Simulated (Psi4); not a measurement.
**BClF2 (chlorodifluoroborane) at PBE0/def2-TZVP (sweep point 8)**

Aim: the vertical singlet–triplet gap of BClF2 (chlorodifluoroborane) at PBE0/def2-TZVP (sweep point 8), from 2 runs. 

Program for the calculation: Psi4 1.11.

## (1) The structure to begin with

BClF2 has 4 atoms, charge 0, and is taken as a singlet. As SMILES, `FB(F)Cl`. The coordinates come from a PBE0-D4/def2-TZVP relaxation.

Bond lengths: F1–B2 1.310 Å, B2–F3 1.310 Å, B2–Cl4 1.740 Å. Angles: F1–B2–F3 119.0°, F1–B2–Cl4 120.5°, F3–B2–Cl4 120.5°.

## (2) The energy at PBE0/def2-TZVP (sweep point 8)

bclf2.py reads:

```python
import psi4

psi4.set_memory(1600000000)
psi4.set_num_threads(1)
psi4.set_output_file('output.dat', False)

geom = psi4.geometry("""
F     -0.32824543    -2.37028348    -1.03235738
B     -0.12680062    -0.07804569    -0.11716302
F     -1.91164695     1.56866166    -0.60036599
Cl     2.47157280     0.76590600     1.71152495
units bohr
symmetry c1
""")

psi4.set_options({
    'puream': True,
    'scf_type': 'pk',
    'dft_radial_points': 99,
    'dft_spherical_points': 590,
})

energy_value = psi4.energy("pbe0/def2-TZVP", molecule=geom)
print(f'pbe0/def2-TZVP energy: {energy_value:.10f} Eh')
for k, v in sorted(psi4.core.scalar_variables().items()):
    print(f'{k:45s} {v:18.10f}')
```

Started as:

```sh
$ python bclf2.py
```

output.dat:

```text
[...]
  Running in c1 symmetry.
[...]
  Nuclear repulsion =  142.136300707000061
[...]
  Multiplicity = 1
[...]
  Nalpha       = 20
  Nbeta        = 20
[...]
    Number of basis functions: 130
[...]
   @RKS iter   1:  -684.55465719103370   -3.53813e-01   4.19838e-03 ADIIS/DIIS
[...]
   @RKS iter   7:  -684.63778441846364   -3.09039e-07   7.95766e-07 DIIS
[...]
    Orbital Energies [Eh]
    ---------------------
    Doubly Occupied:
       1A   -101.727978     2A    -24.811033     3A    -24.810979
       4A     -9.555863     5A     -7.287824     6A     -7.283258
       7A     -7.281761     8A     -6.941090     9A     -1.299583
      10A     -1.271067    11A     -0.889227    12A     -0.624740
      13A     -0.584016    14A     -0.547568    15A     -0.539621
      16A     -0.481264    17A     -0.468894    18A     -0.442634
      19A     -0.378220    20A     -0.364124
[...]
  @RKS Final Energy:  -684.63778441846364
   => Energetics <=
    Nuclear Repulsion Energy =            142.1363007070000606
    One-Electron Energy =               -1229.9432256534732915
    Two-Electron Energy =                 443.2320059836019936
    DFT Exchange-Correlation Energy =     -40.0628654555924939
    Empirical Dispersion Energy =           0.0000000000000000
    VV10 Nonlocal Energy =                  0.0000000000000000
    Total Energy =                       -684.6377844184636388
[...]
 Multipole Moments:
 ------------------------------------------------------------------------------------
     Multipole            Electronic (a.u.)      Nuclear  (a.u.)        Total (a.u.)
 ------------------------------------------------------------------------------------
 L = 1.  Multiply by 2.5417464519 to convert [e a0] to [Debye]
 Dipole X            :         -0.9035762            0.9901965            0.0866202
 Dipole Y            :         -0.2931870            0.3216348            0.0284478
 Dipole Z            :         -0.6357471            0.6969061            0.0611591
 Magnitude           :                                                    0.1097851
[...]
```

On the terminal:

```text
pbe0/def2-TZVP energy: -684.6377844185 Eh
CURRENT ENERGY                                   -684.6377844185
CURRENT REFERENCE ENERGY                         -684.6377844185
DD SOLVATION ENERGY                                 0.0000000000
DFT FUNCTIONAL TOTAL ENERGY                      -684.6377844185
DFT TOTAL ENERGY                                 -684.6377844185
DFT VV10 ENERGY                                     0.0000000000
DFT XC ENERGY                                     -40.0628654556
GRID ELECTRONS ALPHA                               20.0000001326
GRID ELECTRONS BETA                                20.0000001326
GRID ELECTRONS TOTAL                               40.0000002653
NUCLEAR REPULSION ENERGY                          142.1363007070
ONE-ELECTRON ENERGY                             -1229.9432256535
PCM POLARIZATION ENERGY                             0.0000000000
PE ENERGY                                           0.0000000000
SCF ITERATION ENERGY                             -684.6377844185
SCF ITERATIONS                                      7.0000000000
SCF TOTAL ENERGY                                 -684.6377844185
TWO-ELECTRON ENERGY                               443.2320059836
XC GRID RADIAL POINTS                              99.0000000000
XC GRID SPHERICAL POINTS                          590.0000000000
XC GRID TOTAL POINTS                           224766.0000000000
```

Wall time 13 s (1 thread of Intel Xeon Platinum 8488C (Sapphire Rapids), shared host); peak memory 0.88 GiB.

## (3) The triplet at the same level

bclf2.py reads:

```python
import psi4

psi4.set_memory('1600 MB')
psi4.set_num_threads(1)
psi4.set_output_file('bclf2.out', False)

m = psi4.geometry("""
0 3
F     -0.32824543    -2.37028348    -1.03235738
B     -0.12680062    -0.07804569    -0.11716302
F     -1.91164695     1.56866166    -0.60036599
Cl     2.47157280     0.76590600     1.71152495
units au
symmetry c1
""")

psi4.set_options({
    'reference': 'uks',
    'puream': True,
    'scf_type': 'pk',
    'dft_radial_points': 99,
    'dft_spherical_points': 590,
    'maxiter': 150,
})

e_tot, wfn = psi4.energy('pbe0/def2-TZVP', molecule=m, return_wfn=True)
print(f'pbe0/def2-TZVP energy: {e_tot:.10f} Eh')
```

Started as:

```sh
$ python bclf2.py
```

bclf2.out:

```text
[...]
  Running in c1 symmetry.
[...]
  Nuclear repulsion =  142.136300707000061
[...]
  Multiplicity = 3
[...]
  Nalpha       = 21
  Nbeta        = 19
[...]
    Number of basis functions: 130
[...]
   @UKS iter   1:  -684.18002762513572    2.08167e-02   4.98520e-03 ADIIS/DIIS
[...]
   @UKS iter  11:  -684.34825224237943   -1.81365e-08   5.52878e-07 DIIS
[...]
   @S^2 Observed:                2.006882164E+00
[...]
    Orbital Energies [Eh]
    ---------------------
    Alpha Occupied:
       1A   -101.848876     2A    -24.769747     3A    -24.769737
       4A     -9.669399     5A     -7.413209     6A     -7.395652
       7A     -7.391457     8A     -6.838274     9A     -1.258821
      10A     -1.231894    11A     -0.982403    12A     -0.600655
      13A     -0.553668    14A     -0.552912    15A     -0.514310
      16A     -0.490888    17A     -0.452453    18A     -0.450085
      19A     -0.446750    20A     -0.431466    21A     -0.086816
    Alpha Virtual:
      22A      0.013344    23A      0.068669    24A      0.102384
      25A      0.112455    26A      0.124803    27A      0.183755
[...]
  @UKS Final Energy:  -684.34825224237943
   => Energetics <=
    Nuclear Repulsion Energy =            142.1363007070000606
    One-Electron Energy =               -1229.1535565592880630
    Two-Electron Energy =                 442.7191583054412831
    DFT Exchange-Correlation Energy =     -40.0501546955328038
    Empirical Dispersion Energy =           0.0000000000000000
    VV10 Nonlocal Energy =                  0.0000000000000000
    Total Energy =                       -684.3482522423794308
[...]
 Multipole Moments:
 ------------------------------------------------------------------------------------
     Multipole            Electronic (a.u.)      Nuclear  (a.u.)        Total (a.u.)
 ------------------------------------------------------------------------------------
 L = 1.  Multiply by 2.5417464519 to convert [e a0] to [Debye]
 Dipole X            :          0.1070983            0.9901965            1.0972947
 Dipole Y            :          0.0350208            0.3216348            0.3566556
 Dipole Z            :          0.0750755            0.6969061            0.7719817
 Magnitude           :                                                    1.3882416
[...]
```

On the terminal:

```text
pbe0/def2-TZVP energy: -684.3482522424 Eh
```

It took 23 s on 1 thread of Intel Xeon Platinum 8488C (Sapphire Rapids), shared host; peak memory 0.88 GiB.

## (4) What came out

At PBE0/def2-TZVP (sweep point 8):

| quantity | value |
| --- | --- |
| singlet: total energy | -684.63778 Eh |
| singlet: dipole moment | 0.28 D |
| singlet: HOMO energy | -9.91 eV |
| singlet: LUMO energy | -0.20 eV |
| singlet: HOMO–LUMO gap | 9.71 eV |
| triplet: total energy | -684.34825 Eh |
| triplet: dipole moment | 3.53 D |
| triplet: HOMO energy (highest over α and β) | -2.36 eV |
| triplet: ⟨S²⟩ | 2.007 |
| vertical energy of the triplet above the singlet | 7.879 eV |

**Reading.** At this shape the triplet lies 7.88 eV (182 kcal/mol) above the singlet.
